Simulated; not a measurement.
# TiSi4Mo: a closer look at a trial structure, part 3 of 4

This session takes a relaxed cell of TiSi4Mo and sets out to fit an equation of state.

DFT PBE, scalar-relativistic, plane waves, PAW. Earlier steps stand in the parts before.

### Step 11. Point at V/V0 = 1.10

The input, input.yaml:

```yaml
crystal:
  lattice:
    - [3.31023443, 0.0, 0.0]
    - [0.0, 3.31023443, 0.0]
    - [0.0, 0.0, 8.3709017076]
  atoms:
    - { symbol: Ti, position: [0.0, 0.0, 0.0] }
    - { symbol: Si, position: [0.0, 0.0, 0.3382522575] }
    - { symbol: Si, position: [0.5, 0.5, 0.8254282124] }
    - { symbol: Si, position: [0.0, 0.0, 0.6617477425] }
    - { symbol: Si, position: [0.5, 0.5, 0.1745717876] }
    - { symbol: Mo, position: [0.5, 0.5, 0.5] }
basis:
  ecutwfc: 420
kpoints:
  mp_grid: { grid: [12, 12, 6] }
hamiltonian:
  xc: pbe
scf:
  occupations: { method: gaussian, width: 0.1 }
output:
  forces: true
  stress: true
  eigenvalues: true
relax:
  adjacent_minimum: "off"
  f_tol: 0.01
  max_steps: 30
  cell: { stress_tol: 0.1, fix: [volume] }
```

The run is started by

```
$ dft run input.yaml --threads 1 --pin off --max-ram 2560MiB --backend cpu --events-out ev --progress --plain --runs-dir out
```

The program printed:

```text
Warning: RAYON_NUM_THREADS=1 ignored (pool sized by the plan → 1); use --threads N
Engine: dft, x86_64-unknown-linux-gnu
Pseudopotentials: kind: paw
Pseudopotential: Ti, paw, valence charge 12, recommended cutoff 420 eV (normal), Ti.paw
Pseudopotential: Si, paw, valence charge 4, recommended cutoff 420 eV (normal), Si.paw
Pseudopotential: Mo, paw, valence charge 14, recommended cutoff 420 eV (normal), Mo.paw
Functional definition: PBE
  parameter kappa = 0.804
  parameter beta = 0.06672455060314922
  exchange = pbe_x(kappa = kappa, mu = beta*pi^2/3)
  correlation = pbe_c(beta = beta)
Crystal: 6 atoms, lattice volume = 91.725 Å³
Basis set: ecut = 420 eV, 1803 PW (Γ), exchange–correlation on 48×48×120 points (8 copies of the dense FFT grid, shifted against one another)
Bands: 27, of which v1, the nominal top of the filled ones, is band 21 counted from 1 (20 counted from 0)
Symmetry: 16 space group operations
Space group: P4/mmm (ITA 123), of the structure as read, at distance tolerance 4.5e-5 Å
k-points: 112 of 864
Non-local potential: Ti, projectors of the file, l = 0: 3, l = 1: 2, l = 2: 3, l = 3: 1
Non-local potential: Si, projectors of the file, l = 0: 2, l = 1: 2, l = 2: 2
Non-local potential: Mo, projectors of the file, l = 0: 3, l = 1: 2, l = 2: 2, l = 3: 1
PAW form: soft (Blöchl's): semilocal exchange-correlation on the pseudo side does not see the compensation charge
PAW one-centre angular grid: Ti, 590 points (default); XC on 64 Gauss nodes
PAW one-centre angular grid: Si, 110 points (default); XC on 64 Gauss nodes
PAW one-centre angular grid: Mo, 590 points (default); XC on 64 Gauss nodes
Initial density: superposition of atomic densities (neutral atoms: chi_scale 0, normalization atom), corrected by the library's trained network
Initial wavefunctions: pseudopotential atomic-orbital guess
Functional: x = pbe(κ = 0.804, μ = 0.2195149727645171), c = pbe(β = 0.06672455060314922)
SCF iter   1: F=—  HF=-10001.260515 eV  |F-HF|=—  |Δ(HF+E_count)|=         —  Δρ=7.87e-3  dr2=3.29e-1  ethr=1.77e-3  ⟨swp⟩=6.3  Hψ=13585  notcnv=0
preconditioner: auto → Kerker (q_TF=auto, 2.395 Å⁻¹)  [metal: Δε(μ)=0.005 eV  Ē_g=6.115 eV  σ=0.100 eV  W_gap=0.03  n_scr=18 (ndim 8)  ℏωp=19.8 eV  f_vac=0.000  D(μ)=2.56/eV (n_scr^D=16)]
SCF iter   2: F=—  HF=-10001.245684 eV  |F-HF|=—  |Δ(HF+E_count)|=   1.48e-2  Δρ=4.26e-3  dr2=1.17e-1  ethr=7.83e-4  ⟨swp⟩=1.0  Hψ=3923  notcnv=0  defer=2
SCF iter   3: F=—  HF=-10001.236931 eV  |F-HF|=—  |Δ(HF+E_count)|=   8.75e-3  Δρ=6.08e-4  dr2=7.09e-4  ethr=2.78e-4  ⟨swp⟩=1.5  Hψ=3007  notcnv=0  defer=2
SCF iter   4: F=—  HF=-10001.236815 eV  |F-HF|=—  |Δ(HF+E_count)|=   1.16e-4  Δρ=1.76e-4  dr2=6.76e-5  ethr=1.69e-6  ⟨swp⟩=2.0  Hψ=4074  notcnv=0  defer=2
SCF iter   5: F=—  HF=-10001.236786 eV  |F-HF|=—  |Δ(HF+E_count)|=   2.91e-5  Δρ=4.80e-5  dr2=2.41e-6  ethr=1.61e-7  ⟨swp⟩=2.3  Hψ=3891  notcnv=0  defer=33
SCF iter   6: F=—  HF=-10001.236785 eV  |F-HF|=—  |Δ(HF+E_count)|=   4.12e-7  Δρ=9.60e-6  dr2=1.04e-7  ethr=5.73e-9  ⟨swp⟩=2.2  Hψ=4547  notcnv=0  defer=34
SCF iter   7: F=-10001.236785 eV  HF=-10001.236785 eV  |F-HF|=6.69e-10  |Δ(HF+E_count)|=   9.87e-9  Δρ=1.74e-6  dr2=2.13e-9  ethr=2.38e-10  ⟨swp⟩=8.9  Hψ=12281  notcnv=0
SCF 1 converged in 7 iterations: F = -10001.236785 eV  dr2 = 2.13e-9
relax step   1: F+E_penalty+E_count = -10001.23678522 eV  Δ(F+E_penalty+E_count) = +0.000e0 eV  max|allowed force component| = 1.234e-1 eV/Å  Δτ_max = 0.0000 Å  P = -13.064 GPa  Ω = 91.725 Å³  fix = [volume]  reactions: volume -13.064 GPa  (7 SCF iters, dr2 threshold 1.00e-7 eV, accepted)
Initial density: handed on by an earlier stage of this run
Initial wavefunctions: those handed on with the density
iter 1 solved again at ethr=2.35e-5 eV; its pass at ethr=3.10e-3 eV (dr2=9.88e-3 eV) is discarded
SCF iter   1: F=—  HF=-10001.238979 eV  |F-HF|=—  |Δ(HF+E_count)|=         —  Δρ=1.53e-3  dr2=9.94e-3  ethr=2.35e-5  ⟨swp⟩=1.0  Hψ=12788  notcnv=0
preconditioner: auto → Kerker (q_TF=auto, 2.395 Å⁻¹)  [metal: Δε(μ)=0.009 eV  Ē_g=6.079 eV  σ=0.100 eV  W_gap=0.05  n_scr=18 (ndim 8)  ℏωp=19.8 eV  f_vac=0.000  D(μ)=2.66/eV (n_scr^D=18)]
SCF iter   2: F=—  HF=-10001.238611 eV  |F-HF|=—  |Δ(HF+E_count)|=   3.69e-4  Δρ=7.41e-4  dr2=2.75e-3  ethr=2.35e-5  ⟨swp⟩=1.0  Hψ=3024  notcnv=0
SCF iter   3: F=—  HF=-10001.238455 eV  |F-HF|=—  |Δ(HF+E_count)|=   1.56e-4  Δρ=8.21e-5  dr2=2.56e-5  ethr=6.54e-6  ⟨swp⟩=1.1  Hψ=3037  notcnv=0
SCF iter   4: F=—  HF=-10001.238425 eV  |F-HF|=—  |Δ(HF+E_count)|=   2.94e-5  Δρ=1.58e-5  dr2=4.46e-7  ethr=6.09e-8  ⟨swp⟩=2.3  Hψ=3893  notcnv=0
iter 5 did not close the SCF: its close was put off for the readings that it lacked (scf_convergence_deferred on its scf_iter line)
SCF iter   5: F=-10001.238425 eV  HF=-10001.238425 eV  |F-HF|=2.61e-8  |Δ(HF+E_count)|=   4.56e-8  Δρ=4.31e-6  dr2=3.44e-8  ethr=1.06e-9  ⟨swp⟩=2.0  Hψ=4220  notcnv=0
SCF iter   6: F=-10001.238425 eV  HF=-10001.238425 eV  |F-HF|=1.28e-9  |Δ(HF+E_count)|=   3.12e-9  Δρ=1.25e-6  dr2=1.81e-9  ethr=8.20e-11  ⟨swp⟩=2.6  Hψ=10002  notcnv=0
SCF 2 converged in 6 iterations: F = -10001.238425 eV  dr2 = 1.81e-9
relax step   2: F+E_penalty+E_count = -10001.23842513 eV  Δ(F+E_penalty+E_count) = -1.640e-3 eV  max|allowed force component| = 1.956e-2 eV/Å  Δτ_max = 0.0129 Å  P = -12.846 GPa  Ω = 91.725 Å³  fix = [volume]  reactions: volume -12.846 GPa  (6 SCF iters, dr2 threshold 6.00e-7 eV, accepted)
iter 1 solved again at ethr=8.45e-8 eV; its pass at ethr=3.10e-3 eV (dr2=3.55e-5 eV) is discarded
SCF iter   1: F=—  HF=-10001.238691 eV  |F-HF|=—  |Δ(HF+E_count)|=         —  Δρ=1.99e-4  dr2=5.60e-5  ethr=8.45e-8  ⟨swp⟩=2.4  Hψ=14904  notcnv=0
preconditioner: auto → Kerker (q_TF=auto, 2.395 Å⁻¹)  [metal: Δε(μ)=0.013 eV  Ē_g=6.074 eV  σ=0.100 eV  W_gap=0.07  n_scr=18 (ndim 8)  ℏωp=19.8 eV  f_vac=0.000  D(μ)=2.63/eV (n_scr^D=18)]
SCF iter   2: F=—  HF=-10001.238654 eV  |F-HF|=—  |Δ(HF+E_count)|=   3.68e-5  Δρ=1.08e-4  dr2=1.95e-5  ethr=8.45e-8  ⟨swp⟩=1.9  Hψ=4428  notcnv=0
SCF iter   3: F=—  HF=-10001.238649 eV  |F-HF|=—  |Δ(HF+E_count)|=   5.68e-6  Δρ=1.69e-5  dr2=6.49e-7  ethr=4.63e-8  ⟨swp⟩=2.3  Hψ=4391  notcnv=0
iter 4 did not close the SCF: its close was put off for the readings that it lacked (scf_convergence_deferred on its scf_iter line)
SCF iter   4: F=-10001.238648 eV  HF=-10001.238648 eV  |F-HF|=1.88e-8  |Δ(HF+E_count)|=   1.18e-7  Δρ=3.86e-6  dr2=2.40e-8  ethr=1.55e-9  ⟨swp⟩=2.1  Hψ=4211  notcnv=0
iter 5 did not close the SCF: its close was put off for the readings that it lacked (scf_convergence_deferred on its scf_iter line)
SCF iter   5: F=-10001.238648 eV  HF=-10001.238648 eV  |F-HF|=8.39e-10  |Δ(HF+E_count)|=   1.61e-9  Δρ=1.09e-6  dr2=1.26e-9  ethr=5.72e-11  ⟨swp⟩=2.4  Hψ=4656  notcnv=0
SCF iter   6: F=-10001.238648 eV  HF=-10001.238648 eV  |F-HF|=1.27e-11  |Δ(HF+E_count)|=  2.04e-10  Δρ=1.87e-7  dr2=2.86e-11  ethr=3.00e-12  ⟨swp⟩=1.0  Hψ=8125  notcnv=0
SCF 3 converged in 6 iterations: F = -10001.238648 eV  dr2 = 2.86e-11
relax step   3: F+E_penalty+E_count = -10001.23864848 eV  Δ(F+E_penalty+E_count) = -2.233e-4 eV  max|allowed force component| = 7.704e-4 eV/Å  Δτ_max = 0.0011 Å  P = -12.888 GPa  Ω = 91.725 Å³  energy of the carried Pulay correction = +1.952e-16 eV  fix = [volume]  reactions: volume -12.888 GPa  (6 SCF iters, dr2 threshold 2.54e-7 eV, accepted)
Initial wavefunctions: pseudopotential atomic-orbital guess (no wavefunctions were taken with the density)
iter 1 solved again at ethr=2.01e-7 eV; its pass at ethr=3.10e-3 eV (dr2=8.43e-5 eV) is discarded
SCF iter   1: F=—  HF=-10001.238677 eV  |F-HF|=—  |Δ(HF+E_count)|=         —  Δρ=5.77e-6  dr2=4.44e-9  ethr=2.01e-7  ⟨swp⟩=3.0  Hψ=21142  notcnv=0
eigensolver tolerance schedule: the retry pair's looser diagonalisation over-reported the residual by 18993.36 of it (diagonalisation noise at an unbounded share of the residual, at the tolerance the schedule requests for it); recorded, not acted on — ethr = c·dr2/N_el stays at c = 1.0e-1
preconditioner: auto → Kerker (q_TF=auto, 2.395 Å⁻¹)  [metal: Δε(μ)=0.014 eV  Ē_g=6.074 eV  σ=0.100 eV  W_gap=0.08  n_scr=18 (ndim 8)  ℏωp=19.8 eV  f_vac=0.000  D(μ)=2.63/eV (n_scr^D=18)]
SCF iter   2: F=—  HF=-10001.238650 eV  |F-HF|=—  |Δ(HF+E_count)|=   2.71e-5  Δρ=2.91e-6  dr2=1.19e-9  ethr=1.06e-11  ⟨swp⟩=3.0  Hψ=6706  notcnv=0
SCF iter   3: F=—  HF=-10001.238650 eV  |F-HF|=—  |Δ(HF+E_count)|=   8.15e-9  Δρ=1.97e-6  dr2=4.32e-10  ethr=2.84e-12  ⟨swp⟩=1.0  Hψ=3024  notcnv=0
iter 4 did not close the SCF: its close was put off for the readings that it lacked (scf_convergence_deferred on its scf_iter line)
SCF iter   4: F=-10001.238650 eV  HF=-10001.238650 eV  |F-HF|=2.00e-11  |Δ(HF+E_count)|=   7.21e-9  Δρ=1.17e-7  dr2=3.95e-12  ethr=1.03e-12  ⟨swp⟩=2.3  Hψ=3900  notcnv=0
iter 5 did not close the SCF: its close was put off for the readings that it lacked (scf_convergence_deferred on its scf_iter line)
SCF iter   5: F=-10001.238650 eV  HF=-10001.238650 eV  |F-HF|=3.64e-12  |Δ(HF+E_count)|=  2.00e-11  Δρ=2.12e-8  dr2=6.67e-13  ethr=1.00e-12  ⟨swp⟩=1.0  Hψ=3024  notcnv=0
iter 6 did not close the SCF: its close was put off for the readings that it lacked (scf_convergence_deferred on its scf_iter line)
SCF iter   6: F=-10001.238650 eV  HF=-10001.238650 eV  |F-HF|=1.82e-12  |Δ(HF+E_count)|=  1.82e-12  Δρ=1.02e-8  dr2=1.25e-13  ethr=1.00e-12  ⟨swp⟩=1.0  Hψ=3024  notcnv=0
iter 7 did not close the SCF: its close was put off for the readings that it lacked (scf_convergence_deferred on its scf_iter line)
SCF iter   7: F=-10001.238650 eV  HF=-10001.238650 eV  |F-HF|=5.46e-12  |Δ(HF+E_count)|=  3.64e-12  Δρ=3.53e-9  dr2=1.10e-14  ethr=1.00e-12  ⟨swp⟩=1.0  Hψ=3024  notcnv=0
SCF iter   8: F=-10001.238650 eV  HF=-10001.238650 eV  |F-HF|=1.82e-12  |Δ(HF+E_count)|=  3.64e-12  Δρ=1.33e-9  dr2=1.38e-15  ethr=1.00e-12  ⟨swp⟩=1.1  Hψ=6609  notcnv=0
SCF 4 converged in 8 iterations: F = -10001.238650 eV  dr2 = 1.38e-15
relax step   4: F+E_penalty+E_count = -10001.23864965 eV  Δ(F+E_penalty+E_count) = -1.177e-6 eV  max|allowed force component| = 7.682e-4 eV/Å  Δτ_max = 0.0000 Å  P = -12.888 GPa  Ω = 91.725 Å³  fix = [volume]  reactions: volume -12.888 GPa  stress off target by 2.78e-2 GPa on what of the cell is left free  SCF on the basis re-selected at this cell (its energy is not comparable with the rows above)  (8 SCF iters)
basis re-selected at this cell: Δ(F+E_penalty+E_count) = -1.177e-6 eV, ΔP = -0.000 GPa vs the last step (what re-selecting the basis moved, of the pressure what is left beyond the Pulay correction that the steps carried, after the strain that the cell walked since its last selection, with what the two solves' SCF thresholds leave and, on support functions, any second-order correction that the steps lacked; it is no measure of the basis error at this ecutwfc). This SCF's stress stands 2.78e-2 GPa from its target on what of the cell is left free (relax.cell.stress_tol is 1.00e-1 GPa) and its largest allowed force component is 7.68e-4 eV/Å (relax.f_tol is 1.00e-2 eV/Å): within both
SCF converged after 8 iterations
Free energy (F): -10001.238650 eV
Harris-Foulkes:  -10001.238650 eV  (|F-HF|=1.82e-12)
Internal energy: -10001.225500 eV  (E = F + TS)
E sigma→0 (E₀):  -10001.232075 eV
Entropy (-TS):   -0.013150 eV (-2.192 meV/atom)
Fermi energy:    12.321950 eV
--- Per-component energies (eV) ---
  E_band       = -227.763195
  E_kinetic    = 873.536151
  E_local      = -2337.794290  (includes V_loc(G=0)·N_el)
  E_nonlocal   = 249.104882
  E_hartree    = 925.371850
  E_xc         = -503.508645
  E_vxc        = -540.597529  (∫ρ·V_xc dr)
  E_paw        = -6298.053981  (= ΣΔE_a)
  E_vpaw       = -322.756313  (= ΣTr[D̂ρ^β])
  E_aug_tail   = 0.000205  (compensation charges beyond the density's cutoff)
  E_ewald      = -2909.881673
  E_smearing   = -0.013150  (= −TS)
  E_closure    = 0.000000  (closes the sum)
  Σ components = -10001.238650   (vs F -10001.238650, Δ=0.00e0)
--- Forces (eV/Å), atoms counted from 1 ---
  atom   1  Ti    -0.00000000    -0.00000000     0.00000000
  atom   2  Si     0.00000000     0.00000000    -0.00034431
  atom   3  Si     0.00000000     0.00000000     0.00076825
  atom   4  Si     0.00000000     0.00000000     0.00034431
  atom   5  Si     0.00000000     0.00000000    -0.00076825
  atom   6  Mo     0.00000000     0.00000000     0.00000000
  max |Σ_I F_I| component: 4.90e-29 eV/Å
--- Stress (GPa, compression-positive) ---
      -12.873929       0.000000       0.000000
        0.000000     -12.873929       0.000000
        0.000000       0.000000     -12.915599
  P = ⅓ Tr σ = -12.8878 GPa (-128.878 kbar)
--- Band table (eV; the first three rows and the last of 112) ---
  k-point 0: bands = ["-48.3437", "-44.2098", "-22.4357", "-22.3885", "-22.3885", "-20.4997", "-20.4228", "-20.4228", "0.2420", "1.6625", "3.5581", "7.4442", "8.7479", "9.7510", "10.6871", "10.6871", "11.4204", "11.7684", "12.3448", "12.3448", "12.9221", "12.9816", "12.9816", "14.3203", "15.1616", "15.8884", "16.1724"]
  k-point 1: bands = ["-48.3437", "-44.2098", "-22.4357", "-22.3885", "-22.3885", "-20.4997", "-20.4228", "-20.4228", "0.2945", "1.4978", "3.8040", "6.9473", "9.2387", "9.7532", "10.7090", "10.7090", "11.4582", "11.7587", "12.1497", "12.1497", "12.9222", "13.2634", "13.2634", "14.3200", "14.7423", "15.3923", "15.6956"]
  k-point 2: bands = ["-48.3437", "-44.2098", "-22.4357", "-22.3885", "-22.3885", "-20.4997", "-20.4228", "-20.4228", "0.4390", "1.1774", "4.3595", "6.1545", "9.7577", "9.9574", "10.7589", "10.7589", "11.5388", "11.7395", "11.9013", "11.9013", "12.9226", "13.7857", "13.7857", "14.2532", "14.3192", "14.5072", "15.0354"]
  k-point 111: bands = ["-48.3220", "-44.1930", "-22.5332", "-22.5332", "-22.3979", "-20.5180", "-20.5180", "-20.4740", "4.1099", "5.4209", "6.6651", "7.0626", "7.0626", "7.1035", "7.5120", "7.5120", "9.9960", "10.3869", "10.8288", "10.8288", "11.3710", "11.3710", "12.4321", "13.2347", "14.5032", "15.2334", "15.9943"]
--- Relaxed structure (3 steps of the walk, 3 accepted, 1 SCFs on fresh bases) ---
  F+E_penalty+E_count = -10001.23864965 eV   max|allowed force component| = 7.682e-4 eV/Å   (the final SCF, on the basis selected at the relaxed cell)
  cell:  # Å, volume = 91.7254 Å³
    - [3.3112062007626326, 0.0, 0.0]
    - [0.0, 3.3112062007626326, 0.0]
    - [0.0, 0.0, 8.36598905440054]
  atoms:
    - { symbol: Ti, position: [1.3257406192436569e-36, 1.751871532571975e-37, 3.453876170436612e-20] }
    - { symbol: Si, position: [-2.9355685140395264e-36, 1.467784257019763e-37, 0.33967117999191465] }
    - { symbol: Si, position: [0.5, 0.5, 0.8245619126761009] }
    - { symbol: Si, position: [-2.9355685140395264e-36, 1.467784257019763e-37, 0.6603288200080853] }
    - { symbol: Si, position: [0.5, 0.5, 0.17543808732389887] }
    - { symbol: Mo, position: [0.5, 0.5, 0.5] }
```

Wall time 60 s (1 thread of Intel Xeon Platinum 8375C at 2.90GHz (Ice Lake), shared host); peak memory 0.58 GiB.

The steps of the relaxation:

| step | energy from step 1 (eV/cell) | largest force component (eV/Å) | pressure (GPa) | volume (Å³) |
| --- | --- | --- | --- | --- |
| 1 | 0.0000 | 0.1234 | -13.06 | 91.73 |
| 2 | -0.0016 | 0.0196 | -12.85 | 91.73 |
| 3 | -0.0019 | 0.0008 | -12.89 | 91.73 |
| 4 | -0.0019 | 0.0008 | -12.89 | 91.73 |

Step 1 is the start. Step 4 repeats the geometry before it on a plane-wave basis chosen anew for that cell, so its energy need not be comparable with the rows above.

|  | before | after | change |
| --- | --- | --- | --- |
| a (Å) | 3.310 | 3.311 | 0.0 % |
| b (Å) | 3.310 | 3.311 | 0.0 % |
| c (Å) | 8.371 | 8.366 | -0.1 % |
| volume (Å³/atom) | 15.29 | 15.29 | 0.0 % |
| shortest distance (Å) | 2.704 | 2.683 | -0.8 % |
| space group (0.01 Å) | P4/mmm | P4/mmm | same |

The run keeps the 16 symmetry operations of the start, so it could not have lowered the symmetry.

### Step 12. The same system, input altered

The input, input.yaml:

```yaml
crystal:
  lattice:
    - [3.3112062008, 0.0, 0.0]
    - [0.0, 3.3112062008, 0.0]
    - [0.0, 0.0, 8.3659890544]
  atoms:
    - { symbol: Ti, position: [0.0, 0.0, 0.0] }
    - { symbol: Si, position: [0.0, 0.0, 0.33967118] }
    - { symbol: Si, position: [0.5, 0.5, 0.8245619127] }
    - { symbol: Si, position: [0.0, 0.0, 0.66032882] }
    - { symbol: Si, position: [0.5, 0.5, 0.1754380873] }
    - { symbol: Mo, position: [0.5, 0.5, 0.5] }
basis:
  ecutwfc: "30 meV"
kpoints:
  mp_grid: { grid: [12, 12, 6] }
hamiltonian:
  xc: pbe
scf:
  occupations: { method: gaussian, width: 0.1 }
  max_iter: 50
output:
  forces: true
  eigenvalues: true
  stress: true
```

The run is started by

```
$ dft run input.yaml --threads 1 --pin off --max-ram 2560MiB --backend cpu --events-out ev --progress --plain --runs-dir out
```

The program printed:

```text
Error: inconsistent input (basis.ecutwfc, kpoints): the smallest per-k basis holds n_pw = 0 plane waves (k-point 1, counted from 0 among those solved) but the deck needs at least 22 band(s) per channel, and no run solves more bands than the smallest per-k basis has plane waves; raise basis.ecutwfc until the smallest per-k basis, which caps the automatic band count, holds at least 22 plane waves
```

It took 0.09 s on 1 thread of Intel Xeon Platinum 8375C at 2.90GHz (Ice Lake), shared host; peak memory 0.093 GiB.

### Step 13. Diagnosis

The run ended at the input check. It says: «inconsistent input (basis.ecutwfc, kpoints): the smallest per-k basis holds n_pw = 0 plane waves (k-point 1, counted from 0 among those solved) but the deck needs at least 22 band(s) per channel ...»

Look at the input: basis.ecutwfc is 30 meV. The trouble is the unit typed with the number. At this value the smallest basis holds 0 plane waves, fewer than the 22 bands to be solved.

Remedy: set basis.ecutwfc to 420.

(Part 3 of 4 ends here.)
